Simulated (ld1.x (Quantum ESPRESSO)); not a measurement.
**Cl, PAW: a sweep of the radius of the local potential**

One potential is built and tested. Then the radius of the local potential is changed, to learn what it costs or gains.

The numbers are computed with ld1.x (Quantum ESPRESSO) 7.5 (PBE, scalar-relativistic, spin-unpolarised reference atom).

### 1 The atom and the settings

The settings as typed:

```json
{
 "element": "chlorine (Cl, Z = 17)",
 "type": "PAW",
 "frozen core": "[Ne]",
 "valence charge": "7",
 "reference configuration": "3s1.75 3p5.25",
 "partial waves": "3s (bound): rcut 1.15, rcutus 1.20 bohr; 3s channel at -1.15 Ry: rcut 1.15, rcutus 1.20 bohr; 3p (bound): rcut 0.95, rcutus 1.05 bohr; 3p channel at 0.05 Ry: rcut 0.95, rcutus 1.05 bohr; 3d channel at 0.15 Ry: rcut 0.75, rcutus 0.90 bohr; 3d channel at 1.55 Ry: rcut 0.75, rcutus 0.90 bohr",
 "local potential": "all-electron potential smoothed inside 0.74 bohr (lloc = -2)",
 "core correction": "Bessel-smoothed model core inside 0.65 bohr",
 "augmentation charge": "BESSEL, radius 0.70 bohr"
}
```

An earlier all-electron run gives the scale for the radii.

All-electron outer shells of the reference configuration (PBE, scalar-relativistic, ld1.x):

```csv
shell,level (eV),outermost node (bohr),outermost maximum (bohr)
2s,-253.05,0.12,0.36
2p,-191.97,–,0.30
3s,-20.86,0.55,1.27
3p,-8.73,0.53,1.43
```

### 2 Generation of the first potential

Input file Cl.in:

```
 &input
   title='Cl', zed=17., rel=1, dft='PBE', iswitch=3,
   config='[Ne] 3s1.75 3p5.25 3d-2',
   nld=3, rlderiv=1.30, eminld=-4.0, emaxld=5.0, deld=0.02
 /
 &inputp
   pseudotype=3, lpaw=.true., tm=.true., lloc=-2, rcloc=0.74,
   nlcc=.true., new_core_ps=.true., rcore=0.65,
   which_augfun='BESSEL', rmatch_augfun=0.70,
   file_pseudopw='Cl.UPF', file_wfcaegen='ae.wfc', file_wfcncgen='nc.wfc', file_beta='beta', file_chi='chi', file_wfcusgen='us.wfc'
 /
6
3S  1  0   1.75   0.00  1.15  1.20  0.0
3S  1  0   0.00  -1.15  1.15  1.20  0.0
3P  2  1   5.25   0.00  0.95  1.05  0.0
3P  2  1   0.00   0.05  0.95  1.05  0.0
3D  3  2  -2.00   0.15  0.75  0.90  0.0
3D  3  2  -2.00   1.55  0.75  0.90  0.0
 &test
   configts(1)='3s1.75 3p5.25'
 /
```

Started as:

```console
$ ld1.x < Cl.in > Cl.out
```

The output, Cl.out (without the banner and most projector matrices):

```text
     Program LD1 v.7.5
     --------------------------- All-electron run ----------------------------

     Cl
     scalar relativistic calculation

     atomic number is 17.00
     dft =PBE   lsd =0 sic =0 latt =0  beta=0.20 tr2=1.0E-14
     Exchange-correlation= PBE
                           (   1   4   3   4   0   0   0)
     mesh =1157 r(mesh) = 101.16842 a.u. xmin = -7.00 dx = 0.01250
     1 Ry =  13.60569312 eV, c = 137.03599908

     n l     nl                  e(Ry)          e(Ha)          e(eV)
     1 0     1S 1( 2.00)      -202.2433      -101.1216     -2751.6600
     2 0     2S 1( 2.00)       -18.5985        -9.2992      -253.0450
     2 1     2P 1( 6.00)       -14.1098        -7.0549      -191.9733
     3 0     3S 1( 1.75)        -1.5332        -0.7666       -20.8600
     3 1     3P 1( 5.25)        -0.6420        -0.3210        -8.7343

     final scf error:  8.6E-15 reached in  29 iterations

     Etot =    -922.645671 Ry,    -461.322836 Ha,  -12553.233861 eV

     Ekin =     926.791453 Ry,     463.395726 Ha,   12609.640096 eV
     Encl =   -2199.992539 Ry,   -1099.996269 Ha,  -29932.423352 eV
     Eh   =     406.673774 Ry,     203.336887 Ha,    5533.078570 eV
     Exc  =     -56.118359 Ry,     -28.059180 Ha,    -763.529175 eV

     normalization and overlap integrals

     s(1S/1S) =  1.000000  <r> =   0.0910  <r2> =    0.0111  r(max) =   0.0596
     s(2S/2S) =  1.000000  <r> =   0.4442  <r2> =    0.2344  r(max) =   0.3603
     s(2P/2P) =  1.000000  <r> =   0.4069  <r2> =    0.2063  r(max) =   0.3025
     s(3S/3S) =  1.000000  <r> =   1.5331  <r2> =    2.7359  r(max) =   1.2735
     s(3P/3P) =  1.000000  <r> =   1.8370  <r2> =    4.0705  r(max) =   1.4252

     ------------------------ End of All-electron run ------------------------

     --------------------- Generating PAW atomic setup --------------------

      Generating local potential from pseudized AE potential:
      Matching radius rcloc =   0.7400
      Enforcing V''(0)=0 (lloc=-2)

      Local pseudo, rcloc= 0.735 Estimated cut-off energy=    53.02 Ry

      Computing core charge for nlcc:

       r > 0.66 : true rho core
      Core charge pseudized with two Bessel functions
      Integrated core pseudo-charge :   6.99
      Wfc-us  3S rcutus= 1.211  Estimated cut-off energy=    29.65 Ry
      Wfc-us  3S rcutus= 1.211  Estimated cut-off energy=    30.17 Ry
      Wfc-us  3P rcutus= 1.043  Estimated cut-off energy=    64.74 Ry
      Wfc-us  3P rcutus= 1.043  Estimated cut-off energy=    65.57 Ry
      Wfc-us  3D rcutus= 0.897  Estimated cut-off energy=   131.30 Ry
      Wfc-us  3D rcutus= 0.897  Estimated cut-off energy=   133.15 Ry

     Required augmentation: BESSEL   radius:    0.700000
     Suggested rho cutoff for augmentation: 198.23 Ry

     Estimated PAW energy =  -78.977680 Ryd

     The PAW screened D coefficients
     1.96006     1.77916     0.00000     0.00000     0.00000     0.00000
     1.77916     1.61491     0.00000     0.00000     0.00000     0.00000
     0.00000     0.00000     0.50036     0.72033     0.00000     0.00000
     0.00000     0.00000     0.72033     1.03501     0.00000     0.00000
     0.00000     0.00000     0.00000     0.00000    -0.31283    -0.32737
     0.00000     0.00000     0.00000     0.00000    -0.32737    -0.34103

     The PAW descreened D coefficients (US)
     1.39698     1.25145     0.00000     0.00000     0.00000     0.00000
     1.25145     1.12110     0.00000     0.00000     0.00000     0.00000
     0.00000     0.00000     0.94392     1.30271     0.00000     0.00000
     0.00000     0.00000     1.30271     1.79740     0.00000     0.00000
     0.00000     0.00000     0.00000     0.00000    -0.26309    -0.26047
     0.00000     0.00000     0.00000     0.00000    -0.26047    -0.25550

     ------------------- End of pseudopotential generation -------------------

     [... the all-electron block is printed once more ...]


     Computing logarithmic derivative in   1.29765
     Computing logarithmic derivative in   1.29765
     Computing the partial wave expansion
     R is outside the sphere for l=    0 j= 0.00
     R is outside the sphere for l=    0 j= 0.00
     R is outside the sphere for l=    1 j= 0.00
     R is outside the sphere for l=    1 j= 0.00
     R is outside the sphere for l=    2 j= 0.00
     R is outside the sphere for l=    2 j= 0.00

     ---------------------- Testing the pseudopotential ----------------------

     Cl
     scalar relativistic calculation

     atomic number is 17.00   valence charge is  7.00
     dft = SLA  PW   PBX  PBC   lsd =0 sic =0 latt =0  beta=0.20 tr2=1.0E-14
     mesh =1157 r(mesh) = 101.16842 xmin = -7.00 dx = 0.01250

     n l     nl             e AE (Ry)        e PS (Ry)    De AE-PS (Ry)
     1 0     3S   1( 1.75)       -1.53318       -1.53321        0.00003
     2 1     3P   1( 5.25)       -0.64196       -0.64196        0.00000

     eps = 2.6E-17  iter =  4

     Etot =    -922.645671 Ry,    -461.322836 Ha,  -12553.233861 eV
     Etotps =   -78.977666 Ry,     -39.488833 Ha,   -1074.545882 eV

     Ekin =      37.803492 Ry,      18.901746 Ha,     514.342717 eV
     Encl =     -85.994317 Ry,     -42.997159 Ha,   -1170.012290 eV
     Ehrt =      25.331494 Ry,      12.665747 Ha,     344.652536 eV
     Ecxc =     -56.118335 Ry,     -28.059168 Ha,    -763.528846 eV
     (Ecc =     -20.813711 Ry,     -10.406856 Ha,    -283.184965 eV)

     ---------------------- End of pseudopotential test ----------------------
```

Wall time 2 s (1 thread, shared host). (Generation and the later configuration tests together.)

All-electron and pseudo partial waves u(r) = r·R(r), from the program's wave files:

```
r (bohr)    3s AE   3s PS    3p AE   3p PS
   0.060   0.2219  0.0324  -0.0970  0.0019
   0.120   0.0029  0.0657  -0.2380  0.0076
   0.180  -0.2395  0.1009  -0.3311  0.0176
   0.240  -0.3901  0.1387  -0.3615  0.0325
   0.300  -0.4369  0.1797  -0.3380  0.0528
   0.360  -0.4003  0.2242  -0.2756  0.0793
   0.420  -0.3065  0.2724  -0.1881  0.1123
   0.480  -0.1788  0.3241  -0.0871  0.1521
   0.540  -0.0354  0.3789   0.0192  0.1984
   0.600   0.1108  0.4361   0.1247  0.2506
   0.660   0.2510  0.4947   0.2255  0.3076
   0.720   0.3799  0.5536   0.3189  0.3679
   0.780   0.4943  0.6115   0.4036  0.4295
   0.840   0.5931  0.6671   0.4789  0.4906
   0.900   0.6761  0.7190   0.5449  0.5488
   0.960   0.7438  0.7658   0.6016  0.6023
   1.020   0.7970  0.8064   0.6493  0.6493
   1.080   0.8366  0.8395   0.6883  0.6883
   1.140   0.8639  0.8644   0.7193  0.7193
   1.200   0.8804  0.8804   0.7430  0.7430
   1.260   0.8875  0.8875   0.7600  0.7600
   1.320   0.8864  0.8864   0.7711  0.7711
   1.380   0.8785  0.8785   0.7769  0.7769
   1.440   0.8649  0.8649   0.7782  0.7782
   1.500   0.8466  0.8466   0.7754  0.7754
   1.560   0.8245  0.8245   0.7693  0.7693
```

### 3 Configuration tests

Input file Cl.test.in:

```
 &input
   title='Cl', zed=17., rel=1, dft='PBE', iswitch=2,
   config='[Ne] 3s1.75 3p5.25 3d-2'
 /
 &test
   file_pseudo='Cl.UPF', nconf=8,
   configts(1)='3s1.75 3p5.25',
   configts(2)='3s2 3p5',
   configts(3)='3s2 3p4',
   configts(4)='3s2 3p3',
   configts(5)='3s1 3p5',
   configts(6)='3s1 3p6',
   configts(7)='3s2 3p5.3',
   configts(8)='3s2 3p1'
 /
```

Started as:

```console
$ ld1.x < Cl.test.in > Cl.test.out
```

Cl.test.out, the pseudopotential blocks (excerpt; [...] marks lines left out):

```text
     ---------------------- Testing the pseudopotential ----------------------

     Cl
     scalar relativistic calculation

     atomic number is 17.00   valence charge is  7.00
     dft =SLA  PW   PBX  PBC   lsd =0 sic =0 latt =0  beta=0.20 tr2=1.0E-14
     mesh =1157 r(mesh) = 101.16842 xmin = -7.00 dx = 0.01250

     n l     nl             e AE (Ry)        e PS (Ry)    De AE-PS (Ry)
     1 0     3S   1( 1.75)       -1.53318       -1.53321        0.00003
     2 1     3P   1( 5.25)       -0.64196       -0.64196        0.00000

     eps = 2.6E-17  iter =  4

     Etot =    -922.645671 Ry,    -461.322836 Ha,  -12553.233862 eV
     Etotps =   -78.977666 Ry,     -39.488833 Ha,   -1074.545882 eV

     Ekin =      37.803492 Ry,      18.901746 Ha,     514.342717 eV
     Encl =     -85.994317 Ry,     -42.997159 Ha,   -1170.012290 eV
     Ehrt =      25.331494 Ry,      12.665747 Ha,     344.652536 eV
     Ecxc =     -56.118335 Ry,     -28.059168 Ha,    -763.528846 eV
     (Ecc =     -20.813711 Ry,     -10.406856 Ha,    -283.184965 eV)

     ---------------------- End of pseudopotential test ----------------------

     ---------------------- Testing the pseudopotential ----------------------

     Cl
     [...]
     n l     nl             e AE (Ry)        e PS (Ry)    De AE-PS (Ry)
     1 0     3S   1( 2.00)       -1.52083       -1.52085        0.00002
     2 1     3P   1( 5.00)       -0.63174       -0.63174       -0.00000

     eps = 4.4E-16  iter =  6

     Etot =    -922.868208 Ry,    -461.434104 Ha,  -12556.261626 eV
     Etotps =   -79.200214 Ry,     -39.600107 Ha,   -1077.573807 eV
     dEtot_ae =      -0.222537 Ry
     dEtot_ps =      -0.222548 Ry,   Delta E=       0.000012 Ry

     [...]
     ---------------------- End of pseudopotential test ----------------------

     ---------------------- Testing the pseudopotential ----------------------

     Cl
     [...]
     n l     nl             e AE (Ry)        e PS (Ry)    De AE-PS (Ry)
     1 0     3S   1( 2.00)       -2.35887       -2.35902        0.00015
     2 1     3P   1( 4.00)       -1.42777       -1.42789        0.00012

     eps = 7.3E-15  iter =  6

     Etot =    -921.848393 Ry,    -460.924196 Ha,  -12542.386340 eV
     Etotps =   -78.180275 Ry,     -39.090138 Ha,   -1063.696830 eV
     dEtot_ae =       0.797278 Ry
     dEtot_ps =       0.797391 Ry,   Delta E=      -0.000112 Ry

     [...]
     ---------------------- End of pseudopotential test ----------------------
```

5 tests gave no usable energy difference (3s2 3p3; 3s1 3p5; 3s1 3p6; 3s2 3p5.3; others); the test run stopped with "negative rho".

Excitation and ionisation energies from 3s1.75 3p5.25, with the error of the potential.

```csv
valence configuration,charge,ΔE all-electron (eV),error AE − PS (meV)
3s2 3p5,0,-3.028,+0.2
3s2 3p4,+1,10.848,-1.5
```

### 4 Logarithmic derivatives

Taken from the files of the generation run. The phase is arctan(r·u′/u) with u = r·R, unwrapped, with energies in Ry. A pole is an energy at which the radial function vanishes at the test radius. The pseudo phase is shifted by a multiple of π to meet the all-electron one at the reference energy. Levels narrower than the energy grid can be missing from the poles. The last column is the largest difference on the grid between −1 and +1 Ry.

| channel | radius (bohr) | reference (Ry) | poles AE | poles PS | window around the reference with phases within 0.05 rad (Ry) | largest difference near zero (rad) |
| --- | --- | --- | --- | --- | --- | --- |
| s | 1.30 | -1.53 | none | 2.39 | below 2.2 | 0.004 |
| p | 1.30 | -0.64 | none | none | the whole range | 0.000 |
| d | 1.30 | 0.15 | none | none | the whole range | 0.000 |

Phases (rad) along the scan:

```csv
E (Ry),s AE,s PS,d AE,d PS
-4.00,0.890,0.889,1.196,1.196
-3.52,0.796,0.796,1.174,1.174
-3.04,0.672,0.671,1.149,1.149
-2.56,0.506,0.505,1.119,1.119
-2.08,0.286,0.286,1.082,1.082
-1.60,0.015,0.015,1.038,1.037
-1.12,-0.281,-0.281,0.981,0.981
-0.64,-0.555,-0.556,0.907,0.907
-0.16,-0.778,-0.779,0.808,0.808
0.32,-0.948,-0.950,0.670,0.670
0.80,-1.074,-1.079,0.476,0.476
1.28,-1.170,-1.179,0.206,0.206
1.76,-1.244,-1.262,-0.134,-0.134
2.24,-1.303,-1.374,-0.483,-0.483
2.72,-1.351,-4.425,-0.773,-0.773
3.20,-1.390,-4.503,-0.984,-0.985
3.68,-1.423,-4.544,-1.134,-1.135
4.16,-1.451,-4.575,-1.243,-1.243
4.64,-1.476,-4.602,-1.324,-1.324
```

(Continued in part 2 of 2.)
